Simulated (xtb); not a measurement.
# C3H6OSi (SMILES [SiH3]CC1=CO1) at GFN2-xTB

Wanted: a geometry optimisation of C3H6OSi. 

The calculation is run with xtb 6.7.1.

2 further runs of the same task are left out: 2 set aside as unsound or not needed.

### 1 The system as given

The species is C3H6OSi (11 atoms), meant as a singlet with charge 0. As SMILES, `[SiH3]CC1=CO1`. The shape is that of a GFN2-xTB optimisation. This is one conformer, not always the lowest. The run starts from this shape.

Bond lengths: Si1–C2 1.910 Å, C2–C3 1.445 Å, C3–C4 1.275 Å, C3–O5 1.452 Å, C4–O5 1.497 Å, Si1–H6 1.462 Å, Si1–H7 1.463 Å, Si1–H8 1.462 Å, C2–H9 1.093 Å, C2–H10 1.094 Å, C4–H11 1.053 Å. Some angles: Si1–C2–C3 112.2°, C2–C3–C4 160.1°, C2–C3–O5 133.7°, C4–C3–O5 66.2°, C3–C4–O5 62.6°, C3–O5–C4 51.2°, Si1–C2–H9 111.2°, Si1–C2–H10 110.8°, C3–C2–H9 108.1°, C3–C2–H10 108.2°.

### 2 A structure relaxation at GFN2-xTB

detailed.inp reads:

```
$chrg 0
$spin 0
$end
```

start.xyz reads:

```xyz
11

Si    -1.22556000     1.00960000     0.48468000
C      0.52113000     0.25613000     0.65685000
C      0.80511000    -0.70709000    -0.38251000
C      0.63283000    -1.47158000    -1.38802000
O      2.00033000    -1.43023000    -0.78007000
H     -2.21474000    -0.06453000     0.55061000
H     -1.39776000     1.93881000     1.60198000
H     -1.32019000     1.71560000    -0.79167000
H      1.29140000     1.03104000     0.62251000
H      0.63672000    -0.24041000     1.62442000
H      0.27074000    -2.03734000    -2.19878000
```

The run is started by

```
$ xtb start.xyz -o vtight -I detailed.inp --gfn 2 | tee run.log
```

The log of the run:

```text
* xtb version 6.7.1
[...]
          :  # basis functions                  32          :
[...]
          :  # electrons                        28          :
[...]
          :  Hamiltonian                  GFN2-xTB          :
[...]
          :  net charge                          0          :
          :  unpaired electrons                  0          :
[...]
   *** convergence criteria satisfied after 12 iterations ***
[...]
   *** GEOMETRY OPTIMIZATION CONVERGED AFTER 60 ITERATIONS ***
[...]
   *** convergence criteria satisfied after 3 iterations ***
[...]
         ::                     SUMMARY                     ::
         :::::::::::::::::::::::::::::::::::::::::::::::::::::
         :: total energy             -15.148341279091 Eh    ::
         :: gradient norm              0.000064973401 Eh/a0 ::
         :: HOMO-LUMO gap              3.257544029383 eV    ::
         ::.................................................::
         :: SCC energy               -15.344334658539 Eh    ::
         :: -> isotropic ES            0.045229505249 Eh    ::
         :: -> anisotropic ES         -0.001901728936 Eh    ::
         :: -> anisotropic XC          0.003814038616 Eh    ::
         :: -> dispersion             -0.006374954653 Eh    ::
         :: repulsion energy           0.195993379448 Eh    ::
         :: add. restraining           0.000000000000 Eh    ::
         :: total charge               0.000000000000 e     ::
         :::::::::::::::::::::::::::::::::::::::::::::::::::::
[...]
        14        2.0000           -0.3443984              -9.3716 (HOMO)
        15                         -0.2246858              -6.1140 (LUMO)
[...]
     #   Z          covCN         q      C6AA      α(0)
     1  14 Si       3.671     0.466    98.202    18.990
     2   6 C        3.699    -0.156    23.695     6.962
     3   6 C        2.853     0.141    24.928     8.183
     4   6 C        2.739     0.017    27.610     8.603
     5   8 O        1.678    -0.417    21.181     6.213
     6   1 H        0.918    -0.080     4.904     3.464
     7   1 H        0.918    -0.087     5.125     3.541
     8   1 H        0.920    -0.061     4.372     3.270
     9   1 H        0.925     0.059     2.208     2.324
    10   1 H        0.925     0.039     2.457     2.451
    11   1 H        0.928     0.079     1.992     2.207
[...]
molecular dipole:
                 x           y           z       tot (Debye)
 q only:       -0.772       0.069       1.163
   full:       -0.427      -0.217       1.082       3.008
molecular quadrupole (traceless):
[...]
          | TOTAL ENERGY              -15.148341279091 Eh   |
          | GRADIENT NORM               0.000064973401 Eh/α |
          | HOMO-LUMO GAP               3.257544029383 eV   |
           -------------------------------------------------
[...]
```

Standard error:

```text
normal termination of xtb
```

Wall time 0.39 s (1 thread of Intel Xeon at 2.70GHz, shared host).

Step by step:

```csv
step,energy from the first frame kept (eV)
0,0.0000
3,-0.0001
6,-0.0004
9,-0.0019
12,-0.0040
15,-0.0045
18,-0.0104
21,-0.0157
24,-0.0318
27,-0.0491
30,-0.0665
33,-0.0779
36,-0.0904
39,-0.0972
42,-0.0991
45,-0.1009
48,-0.1023
51,-0.1026
54,-0.1026
57,-0.1026
59,-0.1026
```

After the run. Bond lengths: Si1–C2 1.927 Å, C2–C3 1.438 Å, C3–C4 1.279 Å, C3–O5 1.432 Å, C4–O5 1.513 Å, Si1–H6 1.463 Å, Si1–H7 1.465 Å, Si1–H8 1.457 Å, C2–H9 1.090 Å, C2–H10 1.089 Å, C4–H11 1.052 Å. Some angles: Si1–C2–C3 109.1°, C2–C3–C4 159.4°, C2–C3–O5 131.6°, C4–C3–O5 67.6°, C3–C4–O5 61.1°, C3–O5–C4 51.4°, Si1–C2–H9 108.3°, Si1–C2–H10 111.8°, C3–C2–H9 109.0°, C3–C2–H10 109.6°.

### 3 Results

At GFN2-xTB:

| quantity | value |
| --- | --- |
| total energy at the end | -15.14834 Eh |
| dipole moment | 3.01 D |
| HOMO energy | -9.37 eV |
| LUMO energy | -6.11 eV |
| HOMO–LUMO gap | 3.26 eV |
| dispersion energy | -16.74 kJ/mol |
| mean polarisability (D4 model) | 66.2 bohr³ |

**Reading.** At the final geometry: Bond lengths: Si1–C2 1.927 Å, C2–C3 1.438 Å, C3–C4 1.279 Å, C3–O5 1.432 Å, C4–O5 1.513 Å, Si1–H6 1.463 Å, Si1–H7 1.465 Å, Si1–H8 1.457 Å, C2–H9 1.090 Å, C2–H10 1.089 Å, C4–H11 1.052 Å. Some angles: Si1–C2–C3 109.1°, C2–C3–C4 159.4°, C2–C3–O5 131.6°, C4–C3–O5 67.6°, C3–C4–O5 61.1°, C3–O5–C4 51.4°, Si1–C2–H9 108.3°, Si1–C2–H10 111.8°, C3–C2–H9 109.0°, C3–C2–H10 109.6°. The optimisation took 60 steps and changed the energy by -0.103 eV. Mulliken charges run from -0.42 on O5 to +0.47 on Si1.
